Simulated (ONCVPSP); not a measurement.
# Pseudopotential generation for silicon: ONCV, PBEsol

Aim: build the potential from the settings below, then test how well it stands in for the atom: other configurations, scattering, ghost states and the plane-wave cutoff that it needs.

Program: ONCVPSP 4.0.1. Reference atom: PBEsol, scalar-relativistic, spherical and spin-unpolarised. All values are calculated.

## 1. Starting point

The settings as typed:

| Property | Result |
| --- | --- |
| element | silicon (Si, Z = 14) |
| type | optimised norm-conserving Vanderbilt (ONCV) |
| frozen core | [Ne] |
| valence charge | 4 |
| reference configuration | 3s2 3p2 |
| partial waves | 3s: rc 1.65 bohr, ncon 4, nbas 8, qcut 3.9 1/bohr, 2 projectors, debl 2.3 Ha; 3p: rc 1.75 bohr, ncon 4, nbas 7, qcut 3.9 1/bohr, 3 projectors, debl 1.9 Ha |
| local potential | polynomial inside 1.55 bohr (lpopt 5, dvloc0 -1 Ha) |
| core correction | Teter function, fcfact 3.25, rcfact 1.3 |

An earlier all-electron run gives the scale for the radii.

All-electron outer shells of the reference configuration (PBEsol, scalar-relativistic, ld1.x):

| shell | level (eV) | outermost node (bohr) | outermost maximum (bohr) |
| --- | --- | --- | --- |
| 2s | -139.13 | 0.15 | 0.45 |
| 2p | -95.42 | – | 0.39 |
| 3s | -10.77 | 0.72 | 1.80 |
| 3p | -4.06 | 0.72 | 2.17 |

## 2. Generation

Si.dat

```
# ATOM AND REFERENCE CONFIGURATION
# atsym  z   nc   nv     iexc    psfile
  Si 14.00    3    2  -116133      upf
#
#   n    l    f
    1    0    2.00
    2    0    2.00
    2    1    6.00
    3    0    2.00
    3    1    2.00
#
# PSEUDOPOTENTIAL AND OPTIMIZATION
# lmax
    1
#
#   l,   rc,      ep,       ncon, nbas, qcut
    0    1.65    0.00    4    8    3.90
    1    1.75    0.00    4    7    3.90
#
# LOCAL POTENTIAL
# lloc, lpopt,  rc(5),   dvloc0
    4    5    1.55   -1.00
#
# VANDERBILT-KLEINMAN-BYLANDER PROJECTORs
# l, nproj, debl
    0    2    2.30
    1    3    1.90
#
# MODEL CORE CHARGE
# icmod, fcfact, rcfact
    3    3.25    1.30
#
# LOG DERIVATIVE ANALYSIS
# epsh1, epsh2, depsh
   -2.00    5.00    0.02
#
# OUTPUT GRID
# rlmax, drl
    6.00    0.01
#
# TEST CONFIGURATIONS
# ncnf
    4
# nvcnf
#   n    l    f
    2
    3    0    2.00
    3    1    1.00
#
    2
    3    0    2.00
    3    1    0.00
#
    2
    3    0    1.00
    3    1    0.00
#
    2
    3    0    1.00
    3    1    3.00
#
```

Started as:

```
oncvpsp.x < Si.dat > Si.out
```

Output in Si.out (without the consistency checks and plot data):

```text
ONCVPSP  (Optimized Norm-Conservinng Vanderbilt PSeudopotential)
scalar-relativistic version 4.0.1

#   n    l    f        energy (Ha)
    1    0    2.00    -6.5499530E+01
    2    0    2.00    -5.1128559E+00
    2    1    6.00    -3.5067963E+00
    3    0    2.00    -3.9574212E-01
    3    1    2.00    -1.4909905E-01

Reference configufation results
  iterations    28
  all-electron total energy (Ha)   -2.89298588D+02

Begin loop to  construct optimized pseudo wave functions
and semi-local pseudopoentials for all angular momenta

   Wellstate for l =  0  n =  5
     eigenvalue =   1.9043
     asymptotic potential =   2.4043
     half-point radius =  3.9330

Calculating optimized projector #   1

 for l=   0

    Fraction of norm inside rc  0.290712
    Optimizing pswf for qcut=   3.90 a_B^-1,  ecut=   7.60 Ha
    Residual kinetic energy error=  1.02D-03 Ha

    Energy error per electron        Cutoff
         Ha          eV             Ha
         0.01000     0.27211        4.90
         0.00100     0.02721        7.65
         0.00010     0.00272       27.94
         0.00001     0.00027       57.51

Calculating optimized projector #   2

 for l=   0

    Fraction of norm inside rc  0.108675
    Optimizing pswf for qcut=   3.90 a_B^-1,  ecut=   7.60 Ha
    Residual kinetic energy error=  5.09D-03 Ha

    Energy error per electron        Cutoff
         Ha          eV             Ha
         0.01000     0.27211        6.91
         0.00100     0.02721       15.78
         0.00010     0.00272       74.66
         0.00001     0.00027       90.01

   Wellstate for l =  1  n =  5
     eigenvalue =   1.7509
     asymptotic potential =   2.2509
     half-point radius =  4.3725

   Wellstate for l =  1  n =  5
     eigenvalue =   3.6509
     asymptotic potential =   4.1509
     half-point radius =  3.0405

Calculating optimized projector #   1

 for l=   1

    Fraction of norm inside rc  0.190341
    Optimizing pswf for qcut=   3.91 a_B^-1,  ecut=   7.64 Ha
    Residual kinetic energy error=  1.01D-04 Ha

    Energy error per electron        Cutoff
         Ha          eV             Ha
         0.01000     0.27211        2.06
         0.00100     0.02721        3.17
         0.00010     0.00272        7.59
         0.00001     0.00027       17.65

Calculating optimized projector #   2

 for l=   1

    Fraction of norm inside rc  0.126779
    Optimizing pswf for qcut=   3.91 a_B^-1,  ecut=   7.64 Ha
    Residual kinetic energy error=  2.49D-03 Ha

    Energy error per electron        Cutoff
         Ha          eV             Ha
         0.01000     0.27211        4.05
         0.00100     0.02721       31.39
         0.00010     0.00272       62.72
         0.00001     0.00027       72.38

Calculating optimized projector #   3

 for l=   1

    Fraction of norm inside rc  0.137711
    Optimizing pswf for qcut=   3.91 a_B^-1,  ecut=   7.64 Ha
    Residual kinetic energy error=  4.34D-02 Ha

    Energy error per electron        Cutoff
         Ha          eV             Ha
         0.01000     0.27211       23.92
         0.00100     0.02721       45.27
         0.00010     0.00272       59.53
         0.00001     0.00027       86.14

Construct Vanderbilt / Kleinmman-Bylander projectors

B matrix Hermiticity error, ll=   0
   1   2   -9.7587E-05

  Orthonormal projector coefficients  5.8094E+00  8.6360E-01

B matrix Hermiticity error, ll=   1
   1   2   -5.8911E-05
   1   3   -1.3102E-04
   2   3   -8.6059E-05

  Orthonormal projector coefficients -4.5527E+01  3.0907E+00  6.2435E-01

Model core correction analysis
  based on d2Exc/dn_idn_j

d2excae - all-electron derivatives

   -3.665995D-02   -2.823324D-02
   -2.823480D-02   -2.737743D-02

d2excps - pseudofunction derivatives with no core correction

   -3.941318D-02   -2.972247D-02
   -2.972529D-02   -2.810232D-02

rms 2nd derivative error    1.770949E-03

rmatch, rhocmatch    1.1982    0.6710

Teter function model core charge with specified parameters

d2excps - pseudofunction derivatives with core correction

   -3.636213D-02   -2.815670D-02
   -2.815864D-02   -2.732746D-02

rms 2nd derivative error    1.603530E-04

Pseudoatom total energy   -3.753619

Diagnostic tests using Vanderbilt-Kleinman-Bylander pseudopotentials
  1 or more projectors used as specified by nproj input data

   l    rcore       rmatch      e in        delta e   norm test  slope test

   0   1.6550661   1.7053175  -0.3957421  -0.0000015   1.0000224   0.9999915
   0   1.6550661   1.7053175   1.9042579   0.0000011   1.0001984   1.0001984

   1   1.7570946   1.8104438  -0.1490990   0.0000011   1.0000189   1.0000124
   1   1.7570946   1.8104438   1.7509009   0.0000020   1.0001487   1.0001487
   1   1.7570946   1.8104438   3.6509009   0.0000363   1.0001845   1.0001845

 Testing for bound ghosts
   n   l    E NL Schr. Eq   E Basis Diag.   E Cutoff

   1   0       -0.395744       -0.385462     95.02

       1                      -14.152423     97.27  WARNING - GHOST(-)
   2   1       -0.149098       -0.122901     97.27

 Testing for highly-localized positive-energy ghosts
       l    <radius>/rc     E Basis Diag.   E Cutoff

       0        0.756434        4.953812     95.02  WARNING - GHOST(+)

Test configuration 0

   n   l     f        eae           eps        diff
   1   0  2.0000  -65.49952994
   2   0  2.0000   -5.11285586
   2   1  6.0000   -3.50679635
   3   0  2.0000   -0.39574212   -0.39574365   -1.53D-06
   3   1  2.0000   -0.14909905   -0.14909796    1.09D-06

    Total energies and differences
      AE_ref= -2.89298588D+02  AE_tst= -2.89298588D+02  dif=  0.00D+00
      PS_ref= -3.75361902D+00  PS_tst= -3.75361902D+00  dif=  3.55D-15
      PSP excitation error= -3.55D-15

Test configuration 1

   n   l     f        eae           eps        diff
   1   0  2.0000  -65.85509005
   2   0  2.0000   -5.46168358
   2   1  6.0000   -3.85617563
   3   0  2.0000   -0.69776342   -0.69773381    2.96D-05
   3   1  1.0000   -0.42727566   -0.42723001    4.57D-05

    Total energies and differences
      AE_ref= -2.89298588D+02  AE_tst= -2.89015148D+02  dif=  2.83D-01
      PS_ref= -3.75361902D+00  PS_tst= -3.47017923D+00  dif=  2.83D-01
      PSP excitation error=  6.23D-07

Test configuration 2

   n   l     f        eae           eps        diff
   1   0  2.0000  -66.30401442
   2   0  2.0000   -5.89530211
   2   1  6.0000   -4.29091652
   3   0  2.0000   -1.04697095   -1.04687309    9.79D-05

    Total energies and differences
      AE_ref= -2.89298588D+02  AE_tst= -2.88428498D+02  dif=  8.70D-01
      PS_ref= -3.75361902D+00  PS_tst= -2.88363166D+00  dif=  8.70D-01
      PSP excitation error=  1.03D-04

Test configuration 3

   n   l     f        eae           eps        diff
   1   0  2.0000  -66.88270714
   2   0  2.0000   -6.44913824
   2   1  6.0000   -4.84567748
   3   0  1.0000   -1.44638062   -1.44603196    3.49D-04

    Total energies and differences
      AE_ref= -2.89298588D+02  AE_tst= -2.87182718D+02  dif=  2.12D+00
      PS_ref= -3.75361902D+00  PS_tst= -1.63783062D+00  dif=  2.12D+00
      PSP excitation error=  8.19D-05

Test configuration 4

   n   l     f        eae           eps        diff
   1   0  2.0000  -65.56205181
   2   0  2.0000   -5.17372984
   2   1  6.0000   -3.56720371
   3   0  1.0000   -0.42323957   -0.42339677   -1.57D-04
   3   1  3.0000   -0.17070856   -0.17070411    4.46D-06

    Total energies and differences
      AE_ref= -2.89298588D+02  AE_tst= -2.89048937D+02  dif=  2.50D-01
      PS_ref= -3.75361902D+00  PS_tst= -3.50388048D+00  dif=  2.50D-01
      PSP excitation error= -8.73D-05
```

It took 2.3 s on 1 thread of Intel Xeon 6975P-C, shared host.

Partial waves on a coarse radial grid (AE all-electron, PS pseudo):

```csv
r (bohr),3p AE,3p PS
0.088,-0.0850,0.0029
0.175,-0.1921,0.0114
0.262,-0.2501,0.0253
0.350,-0.2563,0.0447
0.438,-0.2231,0.0691
0.525,-0.1655,0.0977
0.612,-0.0943,0.1301
0.700,-0.0159,0.1661
0.788,0.0633,0.2047
0.875,0.1393,0.2446
0.962,0.2108,0.2857
1.050,0.2773,0.3276
1.138,0.3376,0.3693
1.225,0.3909,0.4094
1.312,0.4380,0.4476
1.400,0.4795,0.4837
1.487,0.5145,0.5160
1.575,0.5442,0.5445
1.662,0.5682,0.5682
1.750,0.5875,0.5875
1.838,0.6021,0.6021
1.925,0.6125,0.6125
2.012,0.6193,0.6193
2.100,0.6227,0.6227
2.188,0.6232,0.6232
2.275,0.6211,0.6211
```

Densities times 4π (e/bohr³); a dash where the program caps the true core:

| r (bohr) | pseudo valence | true core | model core |
| --- | --- | --- | --- |
| 0.088 | 0.06922 | – | 2.159 |
| 0.262 | 0.09984 | – | 1.994 |
| 0.438 | 0.1691 | – | 1.695 |
| 0.612 | 0.2742 | – | 1.329 |
| 0.788 | 0.3981 | – | 0.9502 |
| 0.962 | 0.5176 | 3.03 | 0.6211 |
| 1.138 | 0.6202 | 0.9849 | 0.3641 |
| 1.312 | 0.6792 | 0.3264 | 0.1911 |
| 1.487 | 0.6761 | 0.1089 | 0.08716 |
| 1.662 | 0.6199 | 0.03667 | 0.03347 |
| 1.838 | 0.5354 | 0.01239 | 0.01011 |
| 2.012 | 0.4451 | 0.004278 | 0.00215 |
| 2.188 | 0.3593 | 0.001472 | 0.0001987 |

## 3. Transferability, from the output's test configurations

Energies count from the reference configuration 3s2 3p2; the error is all-electron less pseudo.

```tsv
valence configuration	charge	ΔE all-electron (eV)	error AE − PS (meV)
3s2 3p1	+1	7.713	0.0
3s2 3p0	+2	23.676	+2.8
3s1 3p0	+3	57.576	+2.2
3s1 3p3	0	6.793	-2.4
```

## 4. Scattering by logarithmic derivatives

Taken from the files of the generation run. The phase is arctan(r·R′/R) of the radial function R, unwrapped, with energies in Ha. A pole is an energy at which the radial function vanishes at the test radius. The pseudo phase is shifted by a multiple of π to meet the all-electron one at the reference energy. Levels narrower than the energy grid can be missing from the poles. The last column is the largest difference on the grid between −0.5 and +0.5 Ha.

```tsv
channel	radius (bohr)	reference (Ha)	poles AE	poles PS	window around the reference with phases within 0.05 rad (Ha)	largest difference near zero (rad)
s	1.67	-0.40	2.36	2.36	below 4.0	0.000
p	1.78	-0.15	2.27	2.27	the whole range	0.000
```

Phases (rad) along the scan:

| E (Ha) | s AE | s PS | p AE | p PS |
| --- | --- | --- | --- | --- |
| -1.98 | 0.954 | 0.949 | 1.122 | 1.117 |
| -1.62 | 0.792 | 0.787 | 1.034 | 1.031 |
| -1.26 | 0.519 | 0.516 | 0.898 | 0.896 |
| -0.90 | 0.071 | 0.070 | 0.661 | 0.660 |
| -0.54 | -0.471 | -0.471 | 0.228 | 0.228 |
| -0.18 | -0.878 | -0.878 | -0.391 | -0.391 |
| 0.18 | -1.120 | -1.120 | -0.878 | -0.878 |
| 0.54 | -1.267 | -1.268 | -1.150 | -1.150 |
| 0.90 | -1.364 | -1.365 | -1.306 | -1.306 |
| 1.26 | -1.434 | -1.434 | -1.405 | -1.405 |
| 1.62 | -1.487 | -1.487 | -1.476 | -1.476 |
| 1.98 | -1.531 | -1.531 | -1.532 | -1.532 |
| 2.34 | -1.569 | -1.569 | -1.580 | -1.580 |
| 2.70 | -1.604 | -1.605 | -1.624 | -1.624 |
| 3.06 | -1.638 | -1.641 | -1.670 | -1.670 |
| 3.42 | -1.673 | -1.682 | -1.721 | -1.721 |
| 3.78 | -1.713 | -1.735 | -1.786 | -1.786 |
| 4.14 | -1.759 | -1.825 | -1.879 | -1.879 |
| 4.50 | -1.819 | -2.103 | -2.034 | -2.036 |
| 4.86 | -1.903 | -4.144 | -2.354 | -2.367 |

## 5. Convergence and ghost test

Read off the output, the cutoffs (Ha) at which the residual kinetic energy of the hardest occupied pseudo-wave falls to 1 and 0.1 mHa per electron: 7.7 Ha and 28 Ha.

The program's own ghost test: GHOST(-) flagged for p at -385.1 eV; GHOST(+) flagged for s at 134.8 eV.

Cutoff (Ha) at which the first wave of each channel reaches a given error (Ha per electron):

```
  error     s     p
1.0e-02   4.9   2.1
3.2e-03   6.4   2.6
1.0e-03   7.6   3.2
3.2e-04  13.3   4.4
1.0e-04  27.9   7.6
3.2e-05  50.4  10.1
1.0e-05  57.5  17.7
```

## 6. Results

| quantity | value |
| --- | --- |
| cutoffs for 1 and 0.1 mHa per electron, occupied waves | 7.7 Ha and 28 Ha |
| bound ghosts | p at -385.11 eV |
| GHOST(+) flags | s at 135 eV |
| largest test error (AE − PS) | +2.8 meV, for 3s2 3p0 |
| largest phase difference near zero energy, channels read | 0.000 rad |
| rms error of d²Exc/dn², without and with the model core | 1.77 and 0.16 mHa |

What this shows: A bound ghost (p) makes it unfit for use: electrons can fall into a state that the atom doesn't have. By total energies transferability is very good: the largest error is 2.8 meV on 23.7 eV, for 3s2 3p0. Atomic tests can pass in spite of a ghost, since they solve only for the levels asked. It counts as soft on the atom at that tolerance, with 7.7 Ha needed at the looser tolerance. The tighter tolerance needs 28 Ha, and converged work needs a cutoff nearer that. At the looser tolerance the 3s wave is the slowest; 3p needs 3 Ha. Near zero energy the phases of the channels with partial waves agree within 0.001 rad. The program also flags highly localised states, GHOST(+) (s). These are tests on the free atom; a crystal test is still owed.
